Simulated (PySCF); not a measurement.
# AlH₈NOSi: core binding energies at several levels of theory, part 2 of 3

PySCF 2.14.0. Atoms count from 0.

## Step 6: X-ray photoelectron lines: PBE, X2C

What the job is given:

```
{"job": {"kind": "xps", "xc": "PBE"}, "charge": 0, "multiplicity": 1}
N      1.921461    -0.749957     0.342241
Al     0.660282     0.874323     0.302118
O     -0.804520    -0.045954     0.134873
Si    -2.363449    -0.503263    -0.016063
H      2.910080    -0.504912     0.412332
H      1.798039    -1.306103    -0.505647
H      1.693843    -1.353856     1.133887
H      1.178987     1.624665    -1.013004
H      0.941286     1.511409     1.743003
H     -2.449815    -1.987091    -0.222427
H     -3.029934     0.153379    -1.186729
H     -3.162644    -0.174846     1.208567
```

Method: delta-SCF UKS PBE, pcX-2 on the ionised atom, pcseg-1 elsewhere, spin-free X2C.

The program printed:

```text
ground state, core basis on atom 0 (N), 135 functions
  cycle   1  E = -667.20481630  |g| = 9.23e-01
  cycle   2  E = -665.85676453  |g| = 2.55e+00
  cycle   3  E = -667.36045926  |g| = 2.55e-01
  cycle   4  E = -667.36954654  |g| = 1.98e-01
  cycle   5  E = -667.37678925  |g| = 3.20e-02
  cycle   6  E = -667.37713512  |g| = 4.53e-03
  cycle   7  E = -667.37714089  |g| = 1.12e-03
  cycle   8  E = -667.37714405  |g| = 2.10e-04
  E(ground) = -667.37690017 Eh
hole in N 1s of atom 0
  cycle   1  E = -651.75148369  |g| = 1.87e+00
  cycle   2  E = -642.76702585  |g| = 3.50e+00
  cycle   3  E = -652.15442723  |g| = 6.31e-01
  cycle   4  E = -652.15697893  |g| = 7.96e-01
  cycle   5  E = -652.39158573  |g| = 2.67e-01
  cycle   6  E = -652.42089930  |g| = 3.85e-02
  cycle   7  E = -652.42188297  |g| = 1.17e-02
  cycle   8  E = -652.42197118  |g| = 1.74e-03
  cycle   9  E = -652.42197270  |g| = 4.55e-04
  E(ion) = -652.42188237 Eh   <S^2> = 0.7585   hole on atom = 1.000   binding energy = 406.947 eV
ground state, core basis on atom 1 (Al), 146 functions
  cycle   1  E = -667.41391046  |g| = 2.29e-01
  cycle   2  E = -667.41388485  |g| = 5.11e-02
  cycle   3  E = -667.41371991  |g| = 5.28e-02
  cycle   4  E = -667.41417770  |g| = 1.84e-02
  cycle   5  E = -667.41423688  |g| = 3.55e-03
  cycle   6  E = -667.41423914  |g| = 4.88e-04
  E(ground) = -667.41378441 Eh
hole in Al 1s of atom 1
  cycle   1  E = -608.94468661  |g| = 4.04e+00
  cycle   2  E = -608.71519190  |g| = 2.29e+00
  cycle   3  E = -609.64311764  |g| = 7.14e-01
  cycle   4  E = -609.90705528  |g| = 3.78e-01
  cycle   5  E = -609.94317454  |g| = 2.44e-01
  cycle   6  E = -609.96839563  |g| = 2.18e-02
  cycle   7  E = -609.96859191  |g| = 7.06e-03
  cycle   8  E = -609.96861466  |g| = 3.43e-03
  cycle   9  E = -609.96861898  |g| = 8.09e-04
  cycle  10  E = -609.96861894  |g| = 1.36e-04
  E(ion) = -609.96822595 Eh   <S^2> = 0.7514   hole on atom = 1.000   binding energy = 1563.173 eV
hole in Al 2p of atom 1
  cycle   1  E = -664.22397348  |g| = 1.09e+00
  cycle   2  E = -664.15536095  |g| = 9.84e-01
  cycle   3  E = -664.47241643  |g| = 2.36e-01
  cycle   4  E = -664.48962486  |g| = 1.72e-01
  cycle   5  E = -664.49984159  |g| = 4.79e-02
  cycle   6  E = -664.50098123  |g| = 9.94e-03
  cycle   7  E = -664.50102293  |g| = 3.01e-03
  cycle   8  E = -664.50102700  |g| = 6.43e-04
  cycle   9  E = -664.50102697  |g| = 1.11e-04
  E(ion) = -664.50062370 Eh   <S^2> = 0.7513   hole on atom = 1.003   binding energy = 79.271 eV
  2p3/2 = 79.032 eV   2p1/2 = 79.472 eV
ground state, core basis on atom 2 (O), 135 functions
  cycle   1  E = -667.39998408  |g| = 1.17e-01
  cycle   2  E = -667.39875553  |g| = 9.23e-02
  cycle   3  E = -667.39872113  |g| = 9.59e-02
  cycle   4  E = -667.40033403  |g| = 4.11e-03
  cycle   5  E = -667.40034128  |g| = 3.76e-04
  E(ground) = -667.39948021 Eh
hole in O 1s of atom 2
  cycle   1  E = -646.88066345  |g| = 2.26e+00
  cycle   2  E = -646.18458128  |g| = 2.42e+00
  cycle   3  E = -647.66928049  |g| = 3.86e-01
  cycle   4  E = -647.71364773  |g| = 9.79e-02
  cycle   5  E = -647.71772913  |g| = 2.75e-02
  cycle   6  E = -647.71805271  |g| = 9.15e-03
  cycle   7  E = -647.71809168  |g| = 1.43e-03
  cycle   8  E = -647.71809321  |g| = 2.14e-04
  E(ion) = -647.71687829 Eh   <S^2> = 0.7564   hole on atom = 1.000   binding energy = 535.591 eV
ground state, core basis on atom 3 (Si), 146 functions
  cycle   1  E = -667.43911977  |g| = 2.76e-01
  cycle   2  E = -667.43644243  |g| = 1.45e-01
  cycle   3  E = -667.43240692  |g| = 2.01e-01
  cycle   4  E = -667.44001343  |g| = 2.11e-02
  cycle   5  E = -667.44009292  |g| = 2.00e-03
  cycle   6  E = -667.44009370  |g| = 5.38e-04
  cycle   7  E = -667.44009598  |g| = 2.67e-04
  E(ground) = -667.43996161 Eh
hole in Si 1s of atom 3
  cycle   1  E = -598.62402043  |g| = 4.41e+00
  cycle   2  E = -597.10785134  |g| = 2.60e+00
  cycle   3  E = -593.28849346  |g| = 2.35e+00
  cycle   4  E = -599.57962732  |g| = 4.91e-01
  cycle   5  E = -599.60446511  |g| = 4.96e-01
  cycle   6  E = -599.68347486  |g| = 1.70e-01
  cycle   7  E = -599.69868437  |g| = 3.52e-02
  cycle   8  E = -599.69912969  |g| = 1.41e-02
  cycle   9  E = -599.69921751  |g| = 2.06e-03
  cycle  10  E = -599.69921834  |g| = 3.18e-04
  E(ion) = -599.69897387 Eh   <S^2> = 0.7513   hole on atom = 1.000   binding energy = 1843.326 eV
hole in Si 2p of atom 3
  cycle   1  E = -663.21333640  |g| = 1.23e+00
  cycle   2  E = -661.60927211  |g| = 1.59e+00
  cycle   3  E = -663.32558106  |g| = 5.24e-01
  cycle   4  E = -663.51983278  |g| = 1.48e-01
  cycle   5  E = -663.51524584  |g| = 2.22e-01
  cycle   6  E = -663.53385768  |g| = 2.52e-02
  cycle   7  E = -663.53428194  |g| = 6.06e-03
  cycle   8  E = -663.53429365  |g| = 3.78e-03
  cycle   9  E = -663.53429928  |g| = 3.22e-04
  E(ion) = -663.53405386 Eh   <S^2> = 0.7513   hole on atom = 1.002   binding energy = 106.285 eV
  2p3/2 = 106.054 eV   2p1/2 = 106.678 eV
```

Run time: 17 s. Hardware: 1 thread of Arm Neoverse V2, shared host; peak memory 0.51 GiB.

Binding energies by hole, beside the orbital energy of the ground state; the difference holds orbital relaxation and, for a density functional, its self-interaction error:

| hole | stands for | environment | ΔSCF (eV; 2p as the shell's mean) | −ε (eV) | ⟨S²⟩ |
| --- | --- | --- | --- | --- | --- |
| N1s on N0 | N0 | donor nitrogen of a Lewis adduct | 406.95 | 382.8 | 0.758 |
| Al1s on Al1 | Al1 | aluminium bonded to N, O, 2 H | 1563.17 | 1508.5 | 0.751 |
| Al2p on Al1 | Al1 | aluminium bonded to N, O, 2 H | 79.18 | 67.8 | 0.751 |
| O1s on O2 | O2 | oxygen bonded to Al, Si | 535.59 | 509.4 | 0.756 |
| Si1s on Si3 | Si3 | silicon bonded to O, 3 H | 1843.33 | 1783.3 | 0.751 |
| Si2p on Si3 | Si3 | silicon bonded to O, 3 H | 106.26 | 93.8 | 0.751 |

With the spin-orbit splitting: Al1 2p3/2 79.03, 2p1/2 79.47 eV; Si3 2p3/2 106.05, 2p1/2 106.68 eV. The table gives each 2p level as the mean over the whole 2p shell (two parts 2p3/2, one part 2p1/2), which differs a little from the single hole in the log.

## Step 7: Core holes by ΔSCF: HF, X2C

The job, as its differences from that of step 6:

```diff
@@ -1,2 +1,2 @@
-{"job": {"kind": "xps", "xc": "PBE"}, "charge": 0, "multiplicity": 1}
+{"job": {"kind": "xps", "xc": "HF"}, "charge": 0, "multiplicity": 1}
 N      1.921461    -0.749957     0.342241
```

Method: delta-SCF UKS HF, pcX-2 on the ionised atom, pcseg-1 elsewhere, spin-free X2C.

The program printed:

```text
ground state, core basis on atom 0 (N), 135 functions
  cycle   1  E = -665.82722342  |g| = 6.29e-01
  cycle   2  E = -665.89468646  |g| = 4.18e-01
  cycle   3  E = -665.92801984  |g| = 6.01e-02
  cycle   4  E = -665.92928583  |g| = 9.96e-03
  cycle   5  E = -665.92931938  |g| = 2.91e-03
  cycle   6  E = -665.92932276  |g| = 9.95e-04
  cycle   7  E = -665.92932314  |g| = 2.30e-04
  E(ground) = -665.92932314 Eh
hole in N 1s of atom 0
  cycle   1  E = -650.28068598  |g| = 1.83e+00
  cycle   2  E = -650.71718778  |g| = 9.38e-01
  cycle   3  E = -650.94199257  |g| = 1.00e-01
  cycle   4  E = -650.94534154  |g| = 2.06e-02
  cycle   5  E = -650.94583456  |g| = 1.19e-02
  cycle   6  E = -650.94602038  |g| = 6.25e-03
  cycle   7  E = -650.94607144  |g| = 1.63e-03
  cycle   8  E = -650.94607561  |g| = 3.24e-04
  E(ion) = -650.94607561 Eh   <S^2> = 0.7752   hole on atom = 1.000   binding energy = 407.715 eV
ground state, core basis on atom 1 (Al), 146 functions
  cycle   1  E = -665.96796034  |g| = 6.73e-02
  cycle   2  E = -665.96825878  |g| = 1.02e-02
  cycle   3  E = -665.96827706  |g| = 4.65e-03
  cycle   4  E = -665.96828167  |g| = 6.34e-04
  cycle   5  E = -665.96828182  |g| = 1.98e-04
  E(ground) = -665.96828182 Eh
hole in Al 1s of atom 1
  cycle   1  E = -607.41276077  |g| = 3.96e+00
  cycle   2  E = -608.32148274  |g| = 9.42e-01
  cycle   3  E = -608.39373465  |g| = 6.20e-02
  cycle   4  E = -608.39445546  |g| = 2.06e-02
  cycle   5  E = -608.39460977  |g| = 6.85e-03
  cycle   6  E = -608.39463532  |g| = 1.90e-03
  cycle   7  E = -608.39464079  |g| = 1.07e-03
  cycle   8  E = -608.39464372  |g| = 5.05e-04
  cycle   9  E = -608.39464438  |g| = 1.70e-04
  E(ion) = -608.39464438 Eh   <S^2> = 0.7538   hole on atom = 1.000   binding energy = 1566.658 eV
hole in Al 2p of atom 1
  cycle   1  E = -662.80579609  |g| = 1.06e+00
  cycle   2  E = -663.05350660  |g| = 3.18e-01
  cycle   3  E = -663.06701376  |g| = 2.60e-02
  cycle   4  E = -663.06729540  |g| = 1.04e-02
  cycle   5  E = -663.06735260  |g| = 4.85e-03
  cycle   6  E = -663.06737342  |g| = 2.06e-03
  cycle   7  E = -663.06738168  |g| = 9.97e-04
  cycle   8  E = -663.06738420  |g| = 2.50e-04
  E(ion) = -663.06738420 Eh   <S^2> = 0.7545   hole on atom = 1.003   binding energy = 78.937 eV
  2p3/2 = 78.774 eV   2p1/2 = 79.175 eV
ground state, core basis on atom 2 (O), 135 functions
  cycle   1  E = -665.95483593  |g| = 3.87e-02
  cycle   2  E = -665.95498220  |g| = 9.78e-03
  cycle   3  E = -665.95499371  |g| = 5.87e-03
  cycle   4  E = -665.95499917  |g| = 3.26e-04
  E(ground) = -665.95499917 Eh
hole in O 1s of atom 2
  cycle   1  E = -645.43683129  |g| = 2.21e+00
  cycle   2  E = -645.97679232  |g| = 1.17e+00
  cycle   3  E = -646.26125556  |g| = 9.40e-02
  cycle   4  E = -646.26367295  |g| = 1.90e-02
  cycle   5  E = -646.26399951  |g| = 8.42e-03
  cycle   6  E = -646.26407861  |g| = 2.27e-03
  cycle   7  E = -646.26408276  |g| = 7.28e-04
  cycle   8  E = -646.26408324  |g| = 1.99e-04
  E(ion) = -646.26408324 Eh   <S^2> = 0.7679   hole on atom = 1.000   binding energy = 535.817 eV
ground state, core basis on atom 3 (Si), 146 functions
  cycle   1  E = -665.99393098  |g| = 8.42e-02
  cycle   2  E = -665.99432595  |g| = 3.15e-02
  cycle   3  E = -665.99447163  |g| = 1.19e-02
  cycle   4  E = -665.99449845  |g| = 8.46e-04
  cycle   5  E = -665.99449874  |g| = 2.38e-04
  E(ground) = -665.99449874 Eh
hole in Si 1s of atom 3
  cycle   1  E = -597.05725359  |g| = 4.31e+00
  cycle   2  E = -598.00082483  |g| = 9.90e-01
  cycle   3  E = -598.08872109  |g| = 9.85e-02
  cycle   4  E = -598.09085423  |g| = 4.45e-02
  cycle   5  E = -598.09159249  |g| = 7.09e-03
  cycle   6  E = -598.09163099  |g| = 2.75e-03
  cycle   7  E = -598.09164400  |g| = 1.44e-03
  cycle   8  E = -598.09164971  |g| = 5.23e-04
  cycle   9  E = -598.09165041  |g| = 2.33e-04
  E(ion) = -598.09165041 Eh   <S^2> = 0.7543   hole on atom = 1.000   binding energy = 1847.731 eV
hole in Si 2p of atom 3
  cycle   1  E = -661.77346500  |g| = 1.20e+00
  cycle   2  E = -662.05608616  |g| = 3.80e-01
  cycle   3  E = -662.07960942  |g| = 4.23e-02
  cycle   4  E = -662.08013944  |g| = 2.34e-02
  cycle   5  E = -662.08037637  |g| = 5.92e-03
  cycle   6  E = -662.08041807  |g| = 2.92e-03
  cycle   7  E = -662.08043470  |g| = 1.12e-03
  cycle   8  E = -662.08043741  |g| = 3.54e-04
  E(ion) = -662.08043741 Eh   <S^2> = 0.7562   hole on atom = 1.002   binding energy = 106.507 eV
  2p3/2 = 106.306 eV   2p1/2 = 106.901 eV
```

It took 18 s on 1 thread of Arm Neoverse V2, shared host; peak memory 0.48 GiB.

The holes in one table. −ε is the ground-state orbital energy:

| hole | stands for | environment | ΔSCF (eV; 2p as the shell's mean) | −ε (eV) | ⟨S²⟩ |
| --- | --- | --- | --- | --- | --- |
| N1s on N0 | N0 | donor nitrogen of a Lewis adduct | 407.71 | 425.8 | 0.775 |
| Al1s on Al1 | Al1 | aluminium bonded to N, O, 2 H | 1566.66 | 1593.4 | 0.754 |
| Al2p on Al1 | Al1 | aluminium bonded to N, O, 2 H | 78.91 | 86.0 | 0.754 |
| O1s on O2 | O2 | oxygen bonded to Al, Si | 535.82 | 558.3 | 0.768 |
| Si1s on Si3 | Si3 | silicon bonded to O, 3 H | 1847.73 | 1875.9 | 0.754 |
| Si2p on Si3 | Si3 | silicon bonded to O, 3 H | 106.50 | 114.9 | 0.756 |

With the spin-orbit splitting: Al1 2p3/2 78.77, 2p1/2 79.17 eV; Si3 2p3/2 106.31, 2p1/2 106.90 eV. The table gives each 2p level as the mean over the whole 2p shell (two parts 2p3/2, one part 2p1/2), which differs a little from the single hole in the log.

## Step 8: Core holes by ΔSCF: SCAN, X2C

The job, as its differences from that of step 7:

```diff
@@ -1,2 +1,2 @@
-{"job": {"kind": "xps", "xc": "HF"}, "charge": 0, "multiplicity": 1}
+{"job": {"kind": "xps", "basis": "pcX-1"}, "charge": 0, "multiplicity": 1}
 N      1.921461    -0.749957     0.342241
```

Level: delta-SCF UKS SCAN, pcX-1 on the ionised atom, pcseg-1 elsewhere, spin-free X2C.

The program printed:

```text
ground state, core basis on atom 0 (N), 114 functions
  cycle   1  E = -667.58566974  |g| = 8.38e-01
  cycle   2  E = -666.96387533  |g| = 1.90e+00
  cycle   3  E = -667.72141710  |g| = 1.61e-01
  cycle   4  E = -667.72585428  |g| = 9.87e-02
  cycle   5  E = -667.72766512  |g| = 1.57e-02
  cycle   6  E = -667.72773694  |g| = 1.76e-03
  cycle   7  E = -667.72773720  |g| = 4.98e-04
  E(ground) = -667.79466351 Eh
hole in N 1s of atom 0
  cycle   1  E = -652.06706010  |g| = 1.84e+00
  cycle   2  E = -645.14482311  |g| = 3.14e+00
  cycle   3  E = -652.51061946  |g| = 5.88e-01
  cycle   4  E = -652.63012747  |g| = 5.08e-01
  cycle   5  E = -652.71279072  |g| = 2.36e-01
  cycle   6  E = -652.73477653  |g| = 2.51e-02
  cycle   7  E = -652.73516809  |g| = 6.44e-03
  cycle   8  E = -652.73519430  |g| = 1.51e-03
  cycle   9  E = -652.73519812  |g| = 4.90e-04
  E(ion) = -652.80222619 Eh   <S^2> = 0.7635   hole on atom = 1.000   binding energy = 407.965 eV
ground state, core basis on atom 1 (Al), 126 functions
  cycle   1  E = -667.80475832  |g| = 1.58e-01
  cycle   2  E = -667.80458719  |g| = 6.09e-02
  cycle   3  E = -667.80467621  |g| = 4.76e-02
  cycle   4  E = -667.80515090  |g| = 8.64e-03
  cycle   5  E = -667.80516121  |g| = 7.92e-04
  cycle   6  E = -667.80516167  |g| = 2.89e-04
  E(ground) = -667.83678031 Eh
hole in Al 1s of atom 1
  cycle   1  E = -609.24741042  |g| = 3.97e+00
  cycle   2  E = -609.68313751  |g| = 1.84e+00
  cycle   3  E = -610.14293970  |g| = 4.47e-01
  cycle   4  E = -610.19800584  |g| = 3.33e-01
  cycle   5  E = -610.23753651  |g| = 1.06e-01
  cycle   6  E = -610.24276491  |g| = 1.54e-02
  cycle   7  E = -610.24281065  |g| = 1.13e-02
  cycle   8  E = -610.24286723  |g| = 1.39e-03
  cycle   9  E = -610.24286602  |g| = 3.46e-04
  E(ion) = -610.27844947 Eh   <S^2> = 0.7519   hole on atom = 1.000   binding energy = 1566.242 eV
hole in Al 2p of atom 1
  cycle   1  E = -664.58516042  |g| = 1.07e+00
  cycle   2  E = -664.66334035  |g| = 7.95e-01
  cycle   3  E = -664.84606577  |g| = 1.53e-01
  cycle   4  E = -664.85188658  |g| = 1.18e-01
  cycle   5  E = -664.85661291  |g| = 3.66e-02
  cycle   6  E = -664.85723606  |g| = 7.42e-03
  cycle   7  E = -664.85725556  |g| = 3.85e-03
  cycle   8  E = -664.85726171  |g| = 4.12e-04
  E(ion) = -664.89687328 Eh   <S^2> = 0.7513   hole on atom = 1.003   binding energy = 79.999 eV
  2p3/2 = 79.667 eV   2p1/2 = 80.147 eV
ground state, core basis on atom 2 (O), 114 functions
  cycle   1  E = -667.73013316  |g| = 4.67e-02
  cycle   2  E = -667.72924645  |g| = 8.26e-02
  cycle   3  E = -667.73044885  |g| = 7.80e-03
  cycle   4  E = -667.73045990  |g| = 1.81e-03
  cycle   5  E = -667.73046127  |g| = 3.80e-04
  E(ground) = -667.79571125 Eh
hole in O 1s of atom 2
  cycle   1  E = -647.18429541  |g| = 2.23e+00
  cycle   2  E = -646.80852326  |g| = 2.13e+00
  cycle   3  E = -647.96782979  |g| = 3.58e-01
  cycle   4  E = -648.00429521  |g| = 5.23e-02
  cycle   5  E = -648.00533361  |g| = 1.75e-02
  cycle   6  E = -648.00544433  |g| = 9.18e-03
  cycle   7  E = -648.00548111  |g| = 1.48e-03
  cycle   8  E = -648.00548132  |g| = 4.84e-04
  E(ion) = -648.07239258 Eh   <S^2> = 0.7615   hole on atom = 1.000   binding energy = 536.699 eV
ground state, core basis on atom 3 (Si), 126 functions
  cycle   1  E = -667.82621489  |g| = 1.88e-01
  cycle   2  E = -667.82554069  |g| = 8.31e-02
  cycle   3  E = -667.82470428  |g| = 1.01e-01
  cycle   4  E = -667.82662281  |g| = 1.05e-02
  cycle   5  E = -667.82663795  |g| = 8.12e-04
  cycle   6  E = -667.82663919  |g| = 1.21e-04
  E(ground) = -667.85324893 Eh
hole in Si 1s of atom 3
  cycle   1  E = -598.90397649  |g| = 4.34e+00
  cycle   2  E = -597.77049305  |g| = 2.28e+00
  cycle   3  E = -598.25836910  |g| = 1.62e+00
  cycle   4  E = -599.79317026  |g| = 5.85e-01
  cycle   5  E = -599.86467766  |g| = 4.57e-01
  cycle   6  E = -599.94555091  |g| = 4.94e-02
  cycle   7  E = -599.94692890  |g| = 2.02e-02
  cycle   8  E = -599.94711707  |g| = 9.04e-03
  cycle   9  E = -599.94715070  |g| = 1.63e-03
  cycle  10  E = -599.94715263  |g| = 2.48e-04
  E(ion) = -599.98322495 Eh   <S^2> = 0.7521   hole on atom = 1.000   binding energy = 1846.837 eV
hole in Si 2p of atom 3
  cycle   1  E = -663.56260278  |g| = 1.22e+00
  cycle   2  E = -662.18189582  |g| = 1.37e+00
  cycle   3  E = -663.66506730  |g| = 5.38e-01
  cycle   4  E = -663.85022124  |g| = 1.81e-01
  cycle   5  E = -663.85949500  |g| = 1.85e-01
  cycle   6  E = -663.87306573  |g| = 2.09e-02
  cycle   7  E = -663.87332803  |g| = 5.49e-03
  cycle   8  E = -663.87334059  |g| = 3.27e-03
  cycle   9  E = -663.87334420  |g| = 4.12e-04
  E(ion) = -663.91209775 Eh   <S^2> = 0.7511   hole on atom = 1.003   binding energy = 107.244 eV
  2p3/2 = 107.002 eV   2p1/2 = 107.624 eV
```

Run time: 21 s. Hardware: 1 thread of Arm Neoverse V2, shared host; peak memory 0.4 GiB.

The holes in one table. −ε is the ground-state orbital energy:

| hole | stands for | environment | ΔSCF (eV; 2p as the shell's mean) | −ε (eV) | ⟨S²⟩ |
| --- | --- | --- | --- | --- | --- |
| N1s on N0 | N0 | donor nitrogen of a Lewis adduct | 407.96 | 388.0 | 0.764 |
| Al1s on Al1 | Al1 | aluminium bonded to N, O, 2 H | 1566.24 | 1517.4 | 0.752 |
| Al2p on Al1 | Al1 | aluminium bonded to N, O, 2 H | 79.83 | 69.9 | 0.751 |
| O1s on O2 | O2 | oxygen bonded to Al, Si | 536.70 | 515.0 | 0.761 |
| Si1s on Si3 | Si3 | silicon bonded to O, 3 H | 1846.84 | 1793.3 | 0.752 |
| Si2p on Si3 | Si3 | silicon bonded to O, 3 H | 107.21 | 96.1 | 0.751 |

With the spin-orbit splitting: Al1 2p3/2 79.67, 2p1/2 80.15 eV; Si3 2p3/2 107.00, 2p1/2 107.62 eV. The table gives each 2p level as the mean over the whole 2p shell (two parts 2p3/2, one part 2p1/2), which differs a little from the single hole in the log.

(Part 2 of 3 ends here.)
